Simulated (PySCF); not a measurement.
# IrO₂⁺: relaxation and vibrations of the quintet

Aim: relax IrO₂⁺ as a quintet from a hand-made linear geometry, check by its vibrations whether the end is a minimum, and collect its spectrum and constants.

The runs use PySCF 2.14.0; PBE0, basis Ir def2-TZVP with ECP60, O def2-TZVP, scalar-relativistic core potentials, no spin–orbit coupling, density fitting.

## Step 1: The starting structure

3 atoms, charge 1, spin multiplicity 5.

Bond lengths: Ir1–O2 1.686 Å, Ir1–O3 1.686 Å. Angles: O2–Ir1–O3 180.0°.

Z-matrix (Å, degrees; charge 1 multiplicity 5):
```
Ir
O  1 1.6856
O  1 1.6856 2 180.00
```

## Step 2: Finding the electronic state

The steps below are one call of a driver around PySCF. For each, scf.py gives the equivalent set-up of the SCF; relaxations use the driver's own optimiser. After this first run the driver tries any further starts and a stability analysis.

scf.py

```python
from pyscf import gto, scf, dft
mol = gto.M(atom='''
Ir     0.000000     0.000000     0.000000
O      0.000000     0.000000     1.685600
O      0.000000     0.000000    -1.685600''',
    basis={'Ir': 'def2-TZVP', 'O': 'def2-TZVP'},
    ecp={'Ir': 'def2-TZVP'},
    charge=1, spin=4)
mf = dft.UKS(mol, xc='PBE0')
mf.grids.atom_grid = (50, 194)
aux = {'Ir': 'def2-universal-JKFIT', 'O': 'def2-universal-JKFIT'}
mf = mf.density_fit(auxbasis=aux)
mf.conv_tol = 1e-08
mf.diis_space = 10
mf.max_cycle = 60
mf.init_guess = 'minao'
mf.verbose = 4
mf.kernel()
```

Command:

```
$ OMP_NUM_THREADS=2 python axn.py task.json out
```

Output:

```text
init E= -238.202221186744
[... the frontier-level lines of each cycle are left out ...]
cycle= 1 E= -253.713170779102  delta_E= -15.5  |g|= 0.99  |ddm|= 5.86
cycle= 2 E= -249.577124017635  delta_E= 4.14  |g|= 3.08  |ddm|= 3.44
cycle= 3 E= -254.058385425044  delta_E= -4.48  |g|= 0.248  |ddm|= 3.11
cycle= 4 E= -254.084048608678  delta_E= -0.0257  |g|= 0.0743  |ddm|= 0.28
cycle= 5 E= -254.086042519443  delta_E= -0.00199  |g|= 0.0114  |ddm|= 0.0628
cycle= 6 E= -254.086148430763  delta_E= -0.000106  |g|= 0.00289  |ddm|= 0.0139
cycle= 7 E= -254.086171718009  delta_E= -2.33e-05  |g|= 0.00167  |ddm|= 0.00735
cycle= 8 E= -254.086174646186  delta_E= -2.93e-06  |g|= 0.000672  |ddm|= 0.00307
cycle= 9 E= -254.086174879833  delta_E= -2.34e-07  |g|= 0.000191  |ddm|= 0.000758
cycle= 10 E= -254.086174898539  delta_E= -1.87e-08  |g|= 2.57e-05  |ddm|= 0.000228
cycle= 11 E= -254.086174898881  delta_E= -3.42e-10  |g|= 2.3e-06  |ddm|= 2.98e-05
Extra cycle  E= -254.086174898876  delta_E= 5.06e-12  |g|= 6.37e-06  |ddm|= 6.72e-06
converged SCF energy = -254.086174898876  <S^2> = 6.020617  2S+1 = 5.00824
```

This step, with its further starts and checks, took 36 s on 2 threads of Arm Neoverse N1, shared host.

Energies from each starting density:

```
                      start  energy (Eh)
    the minimal-basis guess  -254.086175
a thermally smeared density  -254.086175
      a smeared PBE density  -254.126858
```

The first run landed in a state that is too high. Following the other starts and the instabilities gains 125.4 kJ/mol (-254.13395 Eh), and the work goes on from there.

## Step 3: Relaxing the quintet from the linear start

The program finds D∞h symmetry in the start, which this walk keeps. Threshold on the gradient: 0.0003 Eh/bohr, with a further test on the energy change.

Changes to scf.py since step 2:

```diff
@@ -16 +15,0 @@
-mf.init_guess = 'minao'
```

Energy and gradient, step by step:

```
step  energy (Eh)  change (kJ/mol)  largest symmetric gradient (Eh/bohr)
   0  -254.133953             0.00                               0.12462
   1  -254.153944           -52.49                               0.03172
   2  -254.156418           -58.98                               0.01052
   3  -254.156677           -59.66                               0.00160
   4  -254.156683           -59.68                               0.00007
```

The walk took 18 s.

Positions (Å) and forces (eV/Å) along the way:

```
step 0
Ir   0.000   0.000   0.000   0.000   0.000   0.000
O    0.000   0.000   1.686   0.000   0.000   6.408
O    0.000   0.000  -1.686   0.000   0.000  -6.408
step 1
Ir   0.000   0.000   0.000   0.000   0.000   0.000
O    0.000   0.000   1.837   0.000   0.000  -1.631
O    0.000   0.000  -1.837   0.000   0.000   1.631
step 2
Ir   0.000   0.000   0.000   0.000   0.000   0.000
O    0.000   0.000   1.806   0.000   0.000  -0.541
O    0.000   0.000  -1.806   0.000   0.000   0.541
step 3
Ir   0.000   0.000   0.000   0.000   0.000   0.000
O    0.000   0.000   1.791   0.000   0.000   0.082
O    0.000   0.000  -1.791   0.000   0.000  -0.082
step 4
Ir   0.000   0.000   0.000   0.000   0.000   0.000
O    0.000   0.000   1.793   0.000   0.000  -0.003
O    0.000   0.000  -1.793   0.000   0.000   0.004
```

It settles in D∞h symmetry, 59.7 kJ/mol below the start, after 4 steps: Ir–O 1.793 Å (×2); O–Ir–O 180.0°.

## Step 4: Frequencies

On the finer grid the gradient is checked again; gradients at displacements of ±0.02 bohr then give force constants and infrared intensities.

Changes to scf.py since step 3:

```diff
@@ -3,3 +3,3 @@
-Ir     0.000000     0.000000     0.000000
-O      0.000000     0.000000     1.685600
-O      0.000000     0.000000    -1.685600''',
+Ir     0.000000    -0.000000     0.000000
+O      0.000000     0.000000     1.793143
+O     -0.000000    -0.000000    -1.793143''',
@@ -10 +10 @@
-mf.grids.atom_grid = (50, 194)
+mf.grids.atom_grid = (75, 302)
@@ -13 +13 @@
-mf.conv_tol = 1e-08
+mf.conv_tol = 1e-10
```

The driver hands on the density of the step before, so the log starts near convergence.

SCF at the final geometry:

```text
init E= -254.156615505714
[... the frontier-level lines of each cycle are left out ...]
cycle= 1 E= -254.156615498943  delta_E= 6.77e-09  |g|= 0.000129  |ddm|= 7.96e-05
cycle= 2 E= -254.156615365224  delta_E= 1.34e-07  |g|= 0.000572  |ddm|= 0.00035
cycle= 3 E= -254.156615506165  delta_E= -1.41e-07  |g|= 2.88e-06  |ddm|= 0.000285
cycle= 4 E= -254.156615506176  delta_E= -1.17e-11  |g|= 2.52e-06  |ddm|= 2.85e-06
Extra cycle  E= -254.156615506214  delta_E= -3.8e-11  |g|= 2.52e-06  |ddm|= 9.37e-06
converged SCF energy = -254.156615506214  <S^2> = 6.0076836  2S+1 = 5.0030725
```

The whole step took 54 s.

Geometry: D∞h; Ir–O 1.793 Å (×2); O–Ir–O 180.0°.

Modes, for the most abundant isotopes:

```json
{"ω (cm⁻¹)": "107i", "IR (km/mol)": "4.9", "μ (u)": "18.39", "type": "bend"}
{"ω (cm⁻¹)": "171", "IR (km/mol)": "4.8", "μ (u)": "18.39", "type": "bend"}
{"ω (cm⁻¹)": "194", "IR (km/mol)": "0.0", "μ (u)": "18.39", "type": "stretch"}
{"ω (cm⁻¹)": "822", "IR (km/mol)": "0.0", "μ (u)": "15.99", "type": "stretch"}
```

With 1 mode imaginary (up to 107i cm⁻¹) this point is a saddle.

The SCF density has lower symmetry than the nuclear frame, so the modes carry no labels; pairs that should be degenerate can split.

Constants and moments:

```
Dipole moment about the centre of mass                          : 0.00 D
Highest occupied level                                          : -15.84 eV
Lowest empty level                                              : -13.08 eV
Rotational constants                                            : 0.1639 cm⁻¹
Zero-point energy (real modes)                                  : 7.1 kJ/mol
Principal polarisabilities                                      : 19.7, 20.9, 58.1 bohr³
Principal traceless quadrupole moments about the centre of mass : -2.56, 0.45, 2.11 D Å
Spin squared ⟨S²⟩                                               : 6.008
```

Charges (e) and bond orders:

| atom | Mulliken | Löwdin | polar tensor | spin (Mulliken) | Mayer order to Ir1 |
| --- | --- | --- | --- | --- | --- |
| Ir1 | 1.17 | 1.06 | 1.11 | 2.30 | – |
| O2,3 | -0.08 | -0.03 | -0.06 | 0.85 | 1.48 |

Outer orbital energies (eV). α occupied: -20.56, -19.86, -19.06, -18.17, -18.00, -17.60, -16.50, -15.84; empty: -12.47, -6.02, -5.81, -5.05. β occupied: -34.50, -32.92, -20.72, -19.81, -18.46, -17.18, -17.10, -16.99; empty: -13.08, -12.71, -12.28, -11.60.

Mulliken populations on Ir1 (outside its core potential): s 2.71, p 6.24, d 6.81, f 0.06.

## Step 5: Following the imaginary mode

The start is the last point, displaced along its most imaginary mode.

The program finds C2v symmetry in the start, which this walk keeps. Threshold on the gradient: 0.0003 Eh/bohr, with a further test on the energy change.

Changes to scf.py since step 4:

```diff
@@ -3,3 +3,3 @@
-Ir     0.000000    -0.000000     0.000000
-O      0.000000     0.000000     1.793143
-O     -0.000000    -0.000000    -1.793143''',
+Ir    -0.038221     0.016029     0.000000
+O      0.230547    -0.096685     1.793143
+O      0.230547    -0.096685    -1.793143''',
@@ -10 +10 @@
-mf.grids.atom_grid = (75, 302)
+mf.grids.atom_grid = (50, 194)
@@ -13 +13 @@
-mf.conv_tol = 1e-10
+mf.conv_tol = 1e-08
```

The optimiser's trace:

```
step  energy (Eh)  change (kJ/mol)  largest symmetric gradient (Eh/bohr)
   0  -254.156982             0.00                               0.01984
   1  -254.157966            -2.58                               0.00782
   2  -254.158257            -3.35                               0.00302
   3  -254.158482            -3.94                               0.00397
   4  -254.158667            -4.43                               0.00730
   5  -254.158775            -4.71                               0.00342
   6  -254.158819            -4.82                               0.00005
```

The walk took 28 s.

Geometry (Å) and forces (eV/Å) at some steps:

```
step 0
Ir  -0.038   0.016   0.000   0.161  -0.074   0.000
O    0.231  -0.097   1.793  -0.081   0.037  -1.020
O    0.231  -0.097  -1.793  -0.081   0.037   1.020
step 1
Ir  -0.046   0.019   0.000  -0.311   0.130   0.000
O    0.234  -0.098   1.754   0.156  -0.065   0.402
O    0.234  -0.098  -1.754   0.156  -0.065  -0.402
step 3
Ir  -0.088   0.037   0.000  -0.045   0.013   0.000
O    0.255  -0.107   1.755   0.022  -0.007  -0.204
O    0.255  -0.107  -1.755   0.022  -0.007   0.204
step 6
Ir  -0.153   0.064   0.000  -0.001   0.004   0.000
O    0.288  -0.121   1.722   0.001  -0.002  -0.002
O    0.288  -0.121  -1.722   0.001  -0.002   0.002
```

It settles in C2v symmetry, 4.8 kJ/mol below the start, after 6 steps: Ir–O 1.787 Å (×2); O–Ir–O 149.0°.

## Step 6: Vibrations and properties at this point

The same treatment as at the point before.

Changes to scf.py since step 5:

```diff
@@ -3,3 +3,3 @@
-Ir    -0.038221     0.016029     0.000000
-O      0.230547    -0.096685     1.793143
-O      0.230547    -0.096685    -1.793143''',
+Ir    -0.065581     0.027503     0.000000
+O      0.379704    -0.159237     1.720849
+O      0.379704    -0.159237    -1.720849''',
@@ -10 +10 @@
-mf.grids.atom_grid = (50, 194)
+mf.grids.atom_grid = (75, 302)
@@ -13 +13 @@
-mf.conv_tol = 1e-08
+mf.conv_tol = 1e-10
```

Log of the central SCF (cycles and frontier levels):

```text
init E= -254.158794079649
[... the frontier-level lines of each cycle are left out ...]
cycle= 1 E= -254.15879407965  delta_E= -3.98e-13  |g|= 4.28e-07  |ddm|= 5.91e-07
Extra cycle  E= -254.158794079649  delta_E= 5.68e-13  |g|= 1.19e-06  |ddm|= 1e-06
converged SCF energy = -254.158794079649  <S^2> = 6.0089012  2S+1 = 5.0035592
```

The whole step took 64 s on 2 threads of Arm Neoverse N1, shared host.

Geometry: C2v; Ir–O 1.787 Å (×2); O–Ir–O 148.7°.

Harmonic modes (main isotopes):

```json
{"symmetry": "b2", "ω (cm⁻¹)": "99", "IR (km/mol)": "3.2", "μ (u)": "18.22"}
{"symmetry": "a1", "ω (cm⁻¹)": "122", "IR (km/mol)": "5.4", "μ (u)": "18.14"}
{"symmetry": "a1", "ω (cm⁻¹)": "842", "IR (km/mol)": "0.8", "μ (u)": "16.19"}
```

Every mode is real; the point is a minimum.

Properties at this point:

```
Dipole moment about the centre of mass                          : 0.89 D
Highest occupied level                                          : -15.89 eV
Lowest empty level                                              : -13.70 eV
Rotational constants                                            : 2.635, 0.178, 0.1667 cm⁻¹
Zero-point energy                                               : 6.4 kJ/mol
Principal polarisabilities                                      : 20.1, 22.6, 55.3 bohr³
Principal traceless quadrupole moments about the centre of mass : -1.68, 0.28, 1.41 D Å
Entropy at 298.15 K and 1 bar (electronic part: spin only)      : 306.5 J/(mol K)
Heat capacity Cp at 298.15 K                                    : 51.9 J/(mol K)
Enthalpy at 298.15 K above 0 K                                  : 13.85 kJ/mol
Rotational symmetry number                                      : 2
Spin squared ⟨S²⟩                                               : 6.009
```

Populations by atom (charges in e):

```tsv
atom	Mulliken	Löwdin	polar tensor	spin (Mulliken)	Mayer order to Ir1
Ir1	1.20	1.06	1.04	2.23	–
O2,3	-0.10	-0.03	-0.02	0.88	1.48
```

Mulliken populations on Ir1 (outside its core potential): s 2.68, p 6.21, d 6.86, f 0.06.

## Step 7: The points found, side by side

| spin | group | bonds | imaginary modes (cm⁻¹) | ΔE (kJ/mol) | with zero-point energy |
| --- | --- | --- | --- | --- | --- |
| quintet | C2v | Ir–O 1.787 Å (×2) | none | 0.0 | 0.0 |
| quintet | D∞h (density of lower symmetry) | Ir–O 1.793 Å (×2) | 107i | 5.7 | – |

## Step 8: Density, ELF, potential and orbitals

The plane holds Ir1 at (0.00, 0.00), O2 at (1.79, 0.00), O3 at (-1.53, 0.93) Å. Columns run from x = -3.45 to 4.05 Å, rows from y = 3.15 (top) to -1.95 Å, in steps of 0.3 Å. Electrons inside core potentials are absent.

Density (cut at 5 e/Å³):

Ten steps from '0' (0.000 e/Å³) to '9' (5.000 e/Å³), finer at the low end (step k begins (100^(k/10) - 1)/99 of the way up):
```
00000000000000000000000000
00000000000000000000000000
00000000000000000000000000
00000111100000000000000000
00001233211000000000000000
00013566532111000000000000
00025799753332211110000000
00136999865554333332100000
00136999977887545664310000
00024799779999767997420000
00013466689449879999521000
00001234589449879999521000
00000112469999667997420000
00000011357886545664210000
00000001234554323332100000
00000000122332111110000000
00000000001111000000000000
00000000000000000000000000
```

ELF (0 where the density is under 0.005 e/Å³):

Ten even steps from '0' (0.00) to '9' (0.93):
```
00000000000000000000000000
00000000000000000000000000
00000122100000000000000000
00012455310000000000000000
00036788631011000000000000
00158999852122100011000000
00269999973234211244310000
00379921873355324677531000
00369912853686347899852000
00258999726898358899973000
00247898348008368119973000
00135674148008459119973000
00012331138987259999852000
00000111147873148998631000
00000001256752136776410000
00000001356642113443100000
00000001245532101111000000
00000000123321000000000000
```

Spin density:

Ten even steps from '0' (-0.09 e/Å³) to '9' (0.93 e/Å³):
```
00000000000000000000000000
00000000000000000000000000
00000000000000000000000000
00000000000000000000000000
00000000000000000000000000
00000010000000000000000000
00000021000111100000000000
00000021000111100000000000
00000021000121100000000000
00000011013111000011000000
00000000029104100041000000
00000000014019200400000000
00000000001013100100000000
00000000112210000000000000
00000000111211000000000000
00000000011111000000000000
00000000001110000000000000
00000000000000000000000000
```

Making the fields took 1.1 s.

## Step 9: Summary of results

| quantity | value |
| --- | --- |
| minimum | quintet, C2v |
| geometry | Ir–O 1.787 Å (×2); O–Ir–O 148.7° |
| wavenumbers (cm⁻¹) | 99 (b2), 122 (a1), 842 (a1) |
| dipole moment (centre of mass) | 0.89 D |
| highest occupied, lowest empty level (either spin) | -15.89, -13.70 eV |
| polar-tensor charge of Ir1 | +1.04 e |
| zero-point energy | 6.4 kJ/mol |
| entropy at 298.15 K | 306.5 J/(mol K) |
| ⟨S²⟩ | 6.009 |

What this shows: From D∞h at the start the molecule goes to a C2v minimum, after a first stop at a saddle point 5.7 kJ/mol higher, from which it was pushed off along an imaginary mode. In the infrared the band at 122 cm⁻¹ (a1, bend) leads. Most of the spin sits on Ir1 (Mulliken spin 2.23, against 4 for the whole molecule). The first SCF alone would have been 125 kJ/mol too high. Other starts or spin states, not run here, may lie lower. One determinant may miss the lowest occupation of an open d or f shell. A two-component treatment could change these values noticeably.

The search up to here took 3.4 min.
